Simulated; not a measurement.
# CuF: a trial structure relaxed, part 2 of 4

Aim: relax CuF from this start, FeSi (B20) type (P2_13, No. 198), and see where it ends.

DFT PBE, scalar-relativistic, plane waves, PAW.

## Step 3: A loose first relaxation

input.yaml

```yaml
crystal:
  lattice:
    - [4.1996114902, 0.0, 0.0]
    - [0.0, 4.1996114902, 0.0]
    - [0.0, 0.0, 4.1996114902]
  atoms:
    - { symbol: Cu, position: [0.134, 0.134, 0.134] }
    - { symbol: Cu, position: [0.366, 0.866, 0.634] }
    - { symbol: Cu, position: [0.634, 0.366, 0.866] }
    - { symbol: Cu, position: [0.866, 0.634, 0.366] }
    - { symbol: F, position: [0.8445, 0.8445, 0.8445] }
    - { symbol: F, position: [0.6555, 0.1555, 0.3445] }
    - { symbol: F, position: [0.3445, 0.6555, 0.1555] }
    - { symbol: F, position: [0.1555, 0.3445, 0.6555] }
basis:
  ecutwfc: 420
kpoints:
  mp_grid: { grid: [4, 4, 4] }
hamiltonian:
  xc: pbe
scf:
  occupations: { method: gaussian, width: 0.1 }
  lower_state_search: "off"
output:
  forces: true
  stress: true
  eigenvalues: true
relax:
  adjacent_minimum: "off"
  f_tol: 0.04
  max_steps: 70
  cell: { stress_tol: 0.4 }
```

On the command line:

```
dft run input.yaml --threads 1 --pin off --max-ram 2560MiB --backend cpu --events-out ev --progress --plain --runs-dir out
```

Standard output:

```text
Warning: RAYON_NUM_THREADS=1 ignored (pool sized by the plan → 1); use --threads N
Engine: dft, aarch64-unknown-linux-gnu
Pseudopotentials: kind: paw
Pseudopotential: Cu, paw, valence charge 19, recommended cutoff 420 eV (normal), Cu.paw
Pseudopotential: F, paw, valence charge 7, recommended cutoff 420 eV (normal), F.paw
Functional definition: PBE
  parameter kappa = 0.804
  parameter beta = 0.06672455060314922
  exchange = pbe_x(kappa = kappa, mu = beta*pi^2/3)
  correlation = pbe_c(beta = beta)
Crystal: 8 atoms, lattice volume = 74.067 Å³
Basis set: ecut = 420 eV, 1419 PW (Γ), exchange–correlation on 60×60×60 points (8 copies of the dense FFT grid, shifted against one another)
Bands: 63, of which v1, the nominal top of the filled ones, is band 52 counted from 1 (51 counted from 0)
Symmetry: 12 space group operations
Space group: P213 (ITA 198), of the structure as read, at distance tolerance 4.2e-5 Å
k-points: 11 of 64 (time reversal used)
Non-local potential: Cu, projectors of the file, l = 0: 3, l = 1: 2, l = 2: 3, l = 3: 1
Non-local potential: F, projectors of the file, l = 0: 2, l = 1: 2, l = 2: 1
PAW form: soft (Blöchl's): semilocal exchange-correlation on the pseudo side does not see the compensation charge
PAW one-centre angular grid: Cu, 590 points (default); XC on 64 Gauss nodes
PAW one-centre angular grid: F, 110 points (default); XC on 64 Gauss nodes
Initial density: superposition of atomic densities (neutral atoms: chi_scale 0, normalization atom), corrected by the library's trained network
Initial wavefunctions: pseudopotential atomic-orbital guess
Functional: x = pbe(κ = 0.804, μ = 0.2195149727645171), c = pbe(β = 0.06672455060314922)
SCF iter   1: F=—  HF=-29727.989211 eV  |F-HF|=—  |Δ(HF+E_count)|=         —  Δρ=1.32e-2  dr2=8.49e-2  ethr=1.77e-3  ⟨swp⟩=5.4  Hψ=2237  notcnv=0  defer=4
preconditioner: auto → Resta (q_TF=auto, 2.887 Å⁻¹)  ε∞=8.3  [insulator: Δε(μ)=0.238 eV  Ē_g=13.553 eV  σ=0.100 eV  W_gap=0.91  n_scr=26 (ndim 8)  ℏωp=36.6 eV  f_vac=0.003  D(μ)=1.50/eV (n_scr^D=6)  ε∞_Penn≈8.3]
SCF iter   2: F=—  HF=-29727.976155 eV  |F-HF|=—  |Δ(HF+E_count)|=   1.31e-2  Δρ=4.43e-3  dr2=1.31e-2  ethr=8.16e-5  ⟨swp⟩=2.2  Hψ=1137  notcnv=0  defer=19
SCF iter   3: F=—  HF=-29727.973061 eV  |F-HF|=—  |Δ(HF+E_count)|=   3.09e-3  Δρ=2.29e-3  dr2=3.75e-3  ethr=1.26e-5  ⟨swp⟩=2.9  Hψ=1107  notcnv=0  defer=19
SCF iter   4: F=—  HF=-29727.972254 eV  |F-HF|=—  |Δ(HF+E_count)|=   8.06e-4  Δρ=6.52e-4  dr2=3.12e-4  ethr=3.60e-6  ⟨swp⟩=2.0  Hψ=853  notcnv=0  defer=19
SCF iter   5: F=—  HF=-29727.972229 eV  |F-HF|=—  |Δ(HF+E_count)|=   2.59e-5  Δρ=1.75e-4  dr2=2.66e-5  ethr=3.00e-7  ⟨swp⟩=2.0  Hψ=861  notcnv=0  defer=19
SCF iter   6: F=—  HF=-29727.972387 eV  |F-HF|=—  |Δ(HF+E_count)|=   1.58e-4  Δρ=3.16e-5  dr2=5.53e-7  ethr=2.55e-8  ⟨swp⟩=2.3  Hψ=999  notcnv=0  defer=19
SCF iter   7: F=—  HF=-29727.972387 eV  |F-HF|=—  |Δ(HF+E_count)|=   5.44e-7  Δρ=1.58e-5  dr2=1.72e-7  ethr=9.62e-11  ⟨swp⟩=8.1  Hψ=3130  notcnv=0
SCF iter   8: F=-29727.972387 eV  HF=-29727.972387 eV  |F-HF|=3.39e-9  |Δ(HF+E_count)|=   4.90e-8  Δρ=3.46e-6  dr2=7.48e-9  ethr=9.62e-11  ⟨swp⟩=4.0  Hψ=2208  notcnv=0
SCF 1 converged in 8 iterations: F = -29727.972387 eV  dr2 = 7.48e-9
relax step   1: F+E_penalty+E_count = -29727.97238743 eV  Δ(F+E_penalty+E_count) = +0.000e0 eV  max|allowed force component| = 2.632e-1 eV/Å  Δτ_max = 0.0000 Å  P = +24.687 GPa  Ω = 74.067 Å³  (8 SCF iters, dr2 threshold 1.00e-7 eV, accepted)
Crystal: 8 atoms, lattice volume = 79.426 Å³
Basis set: ecut = 420 eV, 1551 PW (Γ), exchange–correlation on 60×60×60 points (8 copies of the dense FFT grid, shifted against one another)
Initial density: handed on by an earlier stage of this run
Initial wavefunctions: those handed on with the density
iter 1 solved again at ethr=2.60e-4 eV; its pass at ethr=3.10e-3 eV (dr2=2.71e-1 eV) is discarded
SCF iter   1: F=—  HF=-29728.608119 eV  |F-HF|=—  |Δ(HF+E_count)|=         —  Δρ=1.83e-2  dr2=2.70e-1  ethr=2.60e-4  ⟨swp⟩=1.9  Hψ=2802  notcnv=0
preconditioner: auto → Kerker (q_TF=auto, 2.854 Å⁻¹)  [metal: Δε(μ)=0.104 eV  Ē_g=12.911 eV  σ=0.100 eV  W_gap=0.49  n_scr=26 (ndim 8)  ℏωp=35.4 eV  f_vac=0.010  D(μ)=4.02/eV (n_scr^D=32)]
SCF iter   2: F=—  HF=-29728.568941 eV  |F-HF|=—  |Δ(HF+E_count)|=   3.92e-2  Δρ=6.94e-3  dr2=6.37e-2  ethr=2.60e-4  ⟨swp⟩=2.0  Hψ=812  notcnv=0
preconditioner: auto → Resta (q_TF=auto, 2.854 Å⁻¹)  ε∞=8.5  [insulator: Δε(μ)=0.134 eV  Ē_g=12.933 eV  σ=0.100 eV  W_gap=0.63  n_scr=26 (ndim 8)  ℏωp=35.4 eV  f_vac=0.010  D(μ)=3.36/eV (n_scr^D=26)  ε∞_Penn≈8.5]
SCF iter   3: F=—  HF=-29728.552336 eV  |F-HF|=—  |Δ(HF+E_count)|=   1.66e-2  Δρ=4.26e-3  dr2=2.01e-2  ethr=6.12e-5  ⟨swp⟩=1.1  Hψ=733  notcnv=0
SCF iter   4: F=—  HF=-29728.547379 eV  |F-HF|=—  |Δ(HF+E_count)|=   4.96e-3  Δρ=1.40e-3  dr2=1.44e-3  ethr=1.93e-5  ⟨swp⟩=1.2  Hψ=824  notcnv=0
SCF iter   5: F=—  HF=-29728.547334 eV  |F-HF|=—  |Δ(HF+E_count)|=   4.51e-5  Δρ=3.26e-4  dr2=6.74e-5  ethr=1.39e-6  ⟨swp⟩=2.0  Hψ=871  notcnv=0
SCF iter   6: F=—  HF=-29728.547375 eV  |F-HF|=—  |Δ(HF+E_count)|=   4.12e-5  Δρ=7.25e-5  dr2=3.29e-6  ethr=6.48e-8  ⟨swp⟩=2.0  Hψ=1038  notcnv=0
SCF iter   7: F=-29728.547379 eV  HF=-29728.547379 eV  |F-HF|=1.37e-7  |Δ(HF+E_count)|=   3.52e-6  Δρ=2.88e-5  dr2=5.46e-7  ethr=7.69e-10  ⟨swp⟩=7.9  Hψ=3167  notcnv=0
SCF 2 converged in 7 iterations: F = -29728.547379 eV  dr2 = 5.46e-7
relax step   2: F+E_penalty+E_count = -29728.54737900 eV  Δ(F+E_penalty+E_count) = -5.750e-1 eV  max|allowed force component| = 1.721e-1 eV/Å  Δτ_max = 0.0086 Å  P = +11.433 GPa  Ω = 79.426 Å³  energy of the carried Pulay correction = -2.662e-2 eV  (7 SCF iters, dr2 threshold 8.00e-7 eV, accepted)
Crystal: 8 atoms, lattice volume = 84.619 Å³
Basis set: ecut = 420 eV, 1647 PW (Γ), exchange–correlation on 60×60×60 points (8 copies of the dense FFT grid, shifted against one another)
iter 1 solved again at ethr=2.38e-4 eV; its pass at ethr=3.10e-3 eV (dr2=2.48e-1 eV) is discarded
SCF iter   1: F=—  HF=-29728.819664 eV  |F-HF|=—  |Δ(HF+E_count)|=         —  Δρ=1.73e-2  dr2=2.46e-1  ethr=2.38e-4  ⟨swp⟩=1.5  Hψ=2878  notcnv=0
preconditioner: auto → LDOS  [insulator: Δε(μ)=0.114 eV  Ē_g=12.391 eV  σ=0.100 eV  W_gap=0.53  n_scr=26 (ndim 8)  ℏωp=34.3 eV  f_vac=0.012  D(μ)=3.96/eV (n_scr^D=32)  ε∞_Penn≈8.6  β→1.0]
SCF iter   2: F=—  HF=-29728.793447 eV  |F-HF|=—  |Δ(HF+E_count)|=   2.62e-2  Δρ=1.66e-2  dr2=1.15e-1  ethr=2.37e-4  ⟨swp⟩=2.0  Hψ=1034  notcnv=0
SCF iter   3: F=—  HF=-29728.767017 eV  |F-HF|=—  |Δ(HF+E_count)|=   2.64e-2  Δρ=5.21e-3  dr2=1.22e-2  ethr=1.10e-4  ⟨swp⟩=3.0  Hψ=1446  notcnv=0  defer=53
SCF iter   4: F=—  HF=-29728.763895 eV  |F-HF|=—  |Δ(HF+E_count)|=   3.12e-3  Δρ=7.80e-4  dr2=2.97e-4  ethr=1.17e-5  ⟨swp⟩=2.0  Hψ=979  notcnv=0  defer=53
SCF iter   5: F=—  HF=-29728.763418 eV  |F-HF|=—  |Δ(HF+E_count)|=   4.77e-4  Δρ=2.35e-4  dr2=1.59e-5  ethr=2.86e-7  ⟨swp⟩=2.0  Hψ=931  notcnv=0  defer=53
SCF iter   6: F=-29728.763426 eV  HF=-29728.763426 eV  |F-HF|=3.68e-7  |Δ(HF+E_count)|=   8.02e-6  Δρ=4.78e-5  dr2=5.99e-7  ethr=7.69e-10  ⟨swp⟩=7.5  Hψ=3420  notcnv=0
SCF 3 converged in 6 iterations: F = -29728.763426 eV  dr2 = 5.99e-7
relax step   3: F+E_penalty+E_count = -29728.76342642 eV  Δ(F+E_penalty+E_count) = -2.160e-1 eV  max|allowed force component| = 1.547e-1 eV/Å  Δτ_max = 0.0242 Å  P = +1.517 GPa  Ω = 84.619 Å³  energy of the carried Pulay correction = -5.071e-2 eV  (6 SCF iters, dr2 threshold 8.00e-7 eV, accepted)
[... from here on, the SCF cycles and remarks between the steps are left out ...]
relax step   4: F+E_penalty+E_count = -29728.89640588 eV  Δ(F+E_penalty+E_count) = -1.330e-1 eV  max|allowed force component| = 2.265e-1 eV/Å  Δτ_max = 0.0801 Å  P = -1.930 GPa  Ω = 86.416 Å³  energy of the carried Pulay correction = -5.869e-2 eV  (7 SCF iters, dr2 threshold 8.00e-7 eV, accepted)
relax step   5: F+E_penalty+E_count = -29729.23768930 eV  Δ(F+E_penalty+E_count) = -3.413e-1 eV  max|allowed force component| = 2.682e-1 eV/Å  Δτ_max = 0.1483 Å  P = +0.494 GPa  Ω = 85.488 Å³  energy of the carried Pulay correction = -5.459e-2 eV  (7 SCF iters, dr2 threshold 8.00e-7 eV, accepted)
relax step   6: F+E_penalty+E_count = -29729.33285947 eV  Δ(F+E_penalty+E_count) = -9.517e-2 eV  max|allowed force component| = 2.617e-1 eV/Å  Δτ_max = 0.0463 Å  P = -0.141 GPa  Ω = 86.408 Å³  energy of the carried Pulay correction = -5.866e-2 eV  (7 SCF iters, dr2 threshold 8.00e-7 eV, accepted)
relax step   7: F+E_penalty+E_count = -29729.56919053 eV  Δ(F+E_penalty+E_count) = -2.363e-1 eV  max|allowed force component| = 9.104e-2 eV/Å  Δτ_max = 0.1953 Å  P = +2.640 GPa  Ω = 88.402 Å³  energy of the carried Pulay correction = -6.730e-2 eV  (8 SCF iters, dr2 threshold 8.00e-7 eV, accepted)
relax step   8: F+E_penalty+E_count = -29729.57567190 eV  Δ(F+E_penalty+E_count) = -6.481e-3 eV  max|allowed force component| = 8.215e-3 eV/Å  Δτ_max = 0.0378 Å  P = -1.220 GPa  Ω = 91.556 Å³  energy of the carried Pulay correction = -8.056e-2 eV  (8 SCF iters, dr2 threshold 8.00e-7 eV, accepted)
relax step   9: F+E_penalty+E_count = -29729.58318432 eV  Δ(F+E_penalty+E_count) = -7.512e-3 eV  max|allowed force component| = 4.609e-3 eV/Å  Δτ_max = 0.0090 Å  P = -0.063 GPa  Ω = 90.600 Å³  energy of the carried Pulay correction = -7.659e-2 eV  (6 SCF iters, dr2 threshold 8.00e-7 eV, accepted)
relax step  10: F+E_penalty+E_count = -29729.83033456 eV  Δ(F+E_penalty+E_count) = -2.472e-1 eV  max|allowed force component| = 1.732e-2 eV/Å  Δτ_max = 0.0000 Å  P = +4.039 GPa  Ω = 90.600 Å³  stress off target by 4.04e0 GPa  SCF on the basis re-selected at this cell (its energy is not comparable with the rows above)  (9 SCF iters)
relax step  11: F+E_penalty+E_count = -29729.87625747 eV  Δ(F+E_penalty+E_count) = -4.592e-2 eV  max|allowed force component| = 1.985e-2 eV/Å  Δτ_max = 0.0480 Å  P = +1.860 GPa  Ω = 94.242 Å³  energy of the carried Pulay correction = -1.731e-2 eV  (8 SCF iters, dr2 threshold 8.00e-7 eV, accepted)
relax step  12: F+E_penalty+E_count = -29729.87482176 eV  Δ(F+E_penalty+E_count) = +1.436e-3 eV  max|allowed force component| = 1.380e-2 eV/Å  Δτ_max = 0.0250 Å  P = +0.030 GPa  Ω = 97.093 Å³  energy of the carried Pulay correction = -3.531e-2 eV  (8 SCF iters, dr2 threshold 8.00e-7 eV, accepted)
iter 1 solved again at ethr=3.16e-7 eV; its pass at ethr=3.10e-3 eV (dr2=3.29e-4 eV) is discarded
SCF iter   1: F=—  HF=-29729.901359 eV  |F-HF|=—  |Δ(HF+E_count)|=         —  Δρ=1.36e-3  dr2=1.55e-4  ethr=3.16e-7  ⟨swp⟩=3.5  Hψ=3955  notcnv=0
preconditioner: auto → Resta (q_TF=auto, 2.760 Å⁻¹)  ε∞=8.0  [insulator: Δε(μ)=0.167 eV  Ē_g=12.065 eV  σ=0.100 eV  W_gap=0.55  n_scr=32 (ndim 8)  ℏωp=32.0 eV  f_vac=0.039  D(μ)=0.72/eV (n_scr^D=0)  ε∞_Penn≈8.0]
SCF iter   2: F=—  HF=-29729.908753 eV  |F-HF|=—  |Δ(HF+E_count)|=   7.39e-3  Δρ=6.54e-4  dr2=6.05e-5  ethr=1.49e-7  ⟨swp⟩=2.0  Hψ=1090  notcnv=0
SCF iter   3: F=—  HF=-29729.910695 eV  |F-HF|=—  |Δ(HF+E_count)|=   1.94e-3  Δρ=3.24e-4  dr2=1.13e-5  ethr=5.82e-8  ⟨swp⟩=2.0  Hψ=914  notcnv=0
SCF iter   4: F=—  HF=-29729.911225 eV  |F-HF|=—  |Δ(HF+E_count)|=   5.30e-4  Δρ=1.64e-4  dr2=1.25e-5  ethr=1.08e-8  ⟨swp⟩=2.0  Hψ=1266  notcnv=0
SCF iter   5: F=—  HF=-29729.911226 eV  |F-HF|=—  |Δ(HF+E_count)|=   1.07e-6  Δρ=1.69e-5  dr2=8.90e-8  ethr=1.08e-8  ⟨swp⟩=2.0  Hψ=914  notcnv=0
SCF iter   6: F=—  HF=-29729.911233 eV  |F-HF|=—  |Δ(HF+E_count)|=   7.31e-6  Δρ=1.10e-5  dr2=8.35e-8  ethr=8.56e-11  ⟨swp⟩=2.0  Hψ=1090  notcnv=0
SCF iter   7: F=-29729.911233 eV  HF=-29729.911233 eV  |F-HF|=3.76e-9  |Δ(HF+E_count)|=   7.68e-9  Δρ=1.71e-6  dr2=1.48e-9  ethr=4.92e-12  ⟨swp⟩=3.0  Hψ=2666  notcnv=0
SCF 13 converged in 7 iterations: F = -29729.911233 eV  dr2 = 1.48e-9
relax step  13: F+E_penalty+E_count = -29729.91123328 eV  Δ(F+E_penalty+E_count) = -3.641e-2 eV  max|allowed force component| = 1.294e-2 eV/Å  Δτ_max = 0.0000 Å  P = +0.107 GPa  Ω = 97.093 Å³  stress off target by 1.07e-1 GPa  SCF on the basis re-selected at this cell (its energy is not comparable with the rows above)  (7 SCF iters)
basis re-selected at this cell: Δ(F+E_penalty+E_count) = -3.641e-2 eV, ΔP = +0.078 GPa vs the last step (what re-selecting the basis moved, of the pressure what is left beyond the Pulay correction that the steps carried, after the strain that the cell walked since its last selection, with what the two solves' SCF thresholds leave and, on support functions, any second-order correction that the steps lacked; it is no measure of the basis error at this ecutwfc). This SCF's stress stands 1.07e-1 GPa from its target on what of the cell is left free (relax.cell.stress_tol is 4.00e-1 GPa) and its largest allowed force component is 1.29e-2 eV/Å (relax.f_tol is 4.00e-2 eV/Å): within both
SCF converged after 7 iterations
Free energy (F): -29729.911233 eV
Harris-Foulkes:  -29729.911233 eV  (|F-HF|=3.76e-9)
Internal energy: -29729.907650 eV  (E = F + TS)
E sigma→0 (E₀):  -29729.909442 eV
Entropy (-TS):   -0.003583 eV (-0.448 meV/atom)
Fermi energy:    8.985999 eV
--- Per-component energies (eV) ---
  E_band       = -1953.614483
  E_kinetic    = 2019.258726
  E_local      = -21436.147859  (includes V_loc(G=0)·N_el)
  E_nonlocal   = 1926.740763
  E_hartree    = 9285.554921
  E_xc         = -663.078520
  E_vxc        = -852.087896  (∫ρ·V_xc dr)
  E_paw        = -7513.477933  (= ΣΔE_a)
  E_vpaw       = -2182.496929  (= ΣTr[D̂ρ^β])
  E_aug_tail   = 0.009632  (compensation charges beyond the density's cutoff)
  E_ewald      = -13348.767380
  E_smearing   = -0.003583  (= −TS)
  E_closure    = 0.000000  (closes the sum)
  Σ components = -29729.911233   (vs F -29729.911233, Δ=0.00e0)
--- Forces (eV/Å), atoms counted from 1 ---
  atom   1  Cu    -0.00112874    -0.00112874    -0.00112874
  atom   2  Cu     0.00112874     0.00112874    -0.00112874
  atom   3  Cu    -0.00112874     0.00112874     0.00112874
  atom   4  Cu     0.00112874    -0.00112874     0.00112874
  atom   5  F      0.01293663     0.01293663     0.01293663
  atom   6  F     -0.01293663    -0.01293663     0.01293663
  atom   7  F      0.01293663    -0.01293663    -0.01293663
  atom   8  F     -0.01293663     0.01293663    -0.01293663
  max |Σ_I F_I| component: 1.91e-17 eV/Å
--- Stress (GPa, compression-positive) ---
        0.107401       0.000000      -0.000000
        0.000000       0.107401      -0.000000
        0.000000      -0.000000       0.107401
  P = ⅓ Tr σ = 0.1074 GPa (1.074 kbar)
--- Band table (eV; the first three rows and the last of 11) ---
  k-point 0: bands = ["-101.8346", "-101.8332", "-101.8332", "-101.8332", "-59.2884", "-59.2884", "-59.2884", "-59.2820", "-59.2505", "-59.2505", "-59.2505", "-59.2442", "-59.2442", "-59.2413", "-59.2413", "-59.2413", "-15.1034", "-14.6569", "-14.6569", "-14.6569", "2.2675", "2.2675", "2.2675", "3.1902", "3.1902", "3.1902", "3.5945", "3.5945", "3.7948", "3.8557", "3.8557", "3.8557", "6.4790", "7.3930", "7.3930", "7.3930", "7.7523", "7.7523", "7.7523", "8.1163", "8.1163", "8.2883", "8.2883", "8.2883", "8.5315", "8.5315", "8.5315", "8.6358", "8.6358", "8.6655", "8.6655", "8.6655", "8.9966", "13.0239", "13.0239", "13.0239", "17.1927", "17.1927", "17.1927", "18.9367", "18.9367", "18.9367", "20.7493"]
  k-point 1: bands = ["-101.8345", "-101.8336", "-101.8331", "-101.8330", "-59.2892", "-59.2887", "-59.2867", "-59.2827", "-59.2522", "-59.2514", "-59.2476", "-59.2440", "-59.2433", "-59.2422", "-59.2421", "-59.2412", "-15.0455", "-14.7527", "-14.6487", "-14.6258", "2.2265", "2.3149", "2.5567", "2.8116", "3.0621", "3.3325", "3.4852", "3.6275", "3.7094", "3.7738", "3.8178", "3.8479", "7.0024", "7.3064", "7.4195", "7.4635", "7.7612", "7.7731", "7.8218", "7.9906", "8.1035", "8.1709", "8.3434", "8.3546", "8.3751", "8.4483", "8.5623", "8.5796", "8.6130", "8.6369", "8.7400", "8.7737", "9.3303", "12.0278", "13.3349", "13.6642", "16.0015", "17.0819", "17.8780", "18.5051", "18.8245", "19.5898", "20.1112"]
  k-point 2: bands = ["-101.8341", "-101.8341", "-101.8330", "-101.8330", "-59.2891", "-59.2891", "-59.2845", "-59.2845", "-59.2524", "-59.2524", "-59.2446", "-59.2446", "-59.2430", "-59.2430", "-59.2419", "-59.2419", "-14.9037", "-14.9037", "-14.6319", "-14.6319", "2.4431", "2.4431", "2.5609", "2.5609", "3.0259", "3.0259", "3.5027", "3.5027", "3.7904", "3.7904", "3.8256", "3.8256", "7.3080", "7.3080", "7.4868", "7.4868", "7.7889", "7.7889", "7.8715", "7.8715", "8.0977", "8.0977", "8.3302", "8.3302", "8.3989", "8.3989", "8.5598", "8.5598", "8.5845", "8.5845", "8.8297", "8.8297", "10.4903", "10.4903", "13.7940", "13.7940", "16.2844", "16.2844", "18.1699", "18.1699", "18.9812", "18.9812", "20.9982"]
  k-point 10: bands = ["-101.8336", "-101.8336", "-101.8336", "-101.8336", "-59.2870", "-59.2870", "-59.2870", "-59.2870", "-59.2496", "-59.2496", "-59.2496", "-59.2496", "-59.2412", "-59.2412", "-59.2412", "-59.2412", "-14.7635", "-14.7635", "-14.7635", "-14.7635", "2.0662", "2.0662", "2.0662", "2.0662", "3.6896", "3.6896", "3.6896", "3.6896", "3.7856", "3.7856", "3.7856", "3.7856", "7.4192", "7.4192", "7.4192", "7.4192", "7.9487", "7.9487", "7.9487", "7.9487", "8.1785", "8.1785", "8.1785", "8.1785", "8.4025", "8.4025", "8.4025", "8.4025", "8.6320", "8.6320", "8.6320", "8.6320", "12.5972", "12.5972", "12.5972", "12.5972", "15.1898", "15.1898", "15.1898", "15.1898", "22.6398", "22.6398", "22.6398"]
--- Relaxed structure (11 steps of the walk, 11 accepted, 2 SCFs on fresh bases) ---
  F+E_penalty+E_count = -29729.91123328 eV   max|allowed force component| = 1.294e-2 eV/Å   (the final SCF, on the basis selected at the relaxed cell)
  cell:  # Å, volume = 97.0931 Å³
    - [4.596170789426481, 1.2454346973704123e-32, -7.446929118297312e-33]
    - [1.2711137632955757e-32, 4.596170789426481, 1.2839532962581573e-33]
    - [-7.703719777548943e-33, -1.2839532962581571e-33, 4.596170789426481]
  atoms:
    - { symbol: Cu, position: [0.17491359670593942, 0.17491359670593942, 0.17491359670593942] }
    - { symbol: Cu, position: [0.32508640329406063, 0.8250864032940607, 0.6749135967059393] }
    - { symbol: Cu, position: [0.6749135967059393, 0.32508640329406063, 0.8250864032940607] }
    - { symbol: Cu, position: [0.8250864032940607, 0.6749135967059393, 0.32508640329406063] }
    - { symbol: F, position: [0.9276280239684193, 0.9276280239684193, 0.9276280239684193] }
    - { symbol: F, position: [0.5723719760315807, 0.07237197603158084, 0.4276280239684192] }
    - { symbol: F, position: [0.4276280239684192, 0.5723719760315807, 0.07237197603158084] }
    - { symbol: F, position: [0.07237197603158084, 0.4276280239684192, 0.5723719760315807] }
```

It took 87 s on 1 thread of Arm Neoverse V1, shared host; peak memory 0.36 GiB.

The steps of the relaxation:

```csv
step,energy from step 1 (eV/cell),largest force component (eV/Å),pressure (GPa),volume (Å³)
1,0.0000,0.2632,24.69,74.07
2,-0.5750,0.1721,11.43,79.43
3,-0.7910,0.1547,1.52,84.62
4,-0.9240,0.2265,-1.93,86.42
5,-1.2653,0.2682,0.49,85.49
6,-1.3605,0.2617,-0.14,86.41
7,-1.5968,0.0910,2.64,88.40
8,-1.6033,0.0082,-1.22,91.56
9,-1.6108,0.0046,-0.06,90.60
10,-1.8579,0.0173,4.04,90.60
11,-1.9039,0.0199,1.86,94.24
12,-1.9024,0.0138,0.03,97.09
13,-1.9388,0.0129,0.11,97.09
```

Step 1 is the start. Steps 10, 13 each repeat the geometry before them on a plane-wave basis chosen anew, so the energy can jump there without any move.

|  | before | after | change |
| --- | --- | --- | --- |
| a (Å) | 4.200 | 4.596 | +9.4 % |
| b (Å) | 4.200 | 4.596 | +9.4 % |
| c (Å) | 4.200 | 4.596 | +9.4 % |
| volume (Å³/atom) | 9.26 | 12.14 | +31.1 % |
| shortest distance (Å) | 2.106 | 1.969 | -6.5 % |
| space group (0.01 Å) | P2_13 | P2_13 | same |

Forces and stress were held to the start's 12 operations: a distortion of lower symmetry was not tested.

(Part 2 of 4 ends here.)
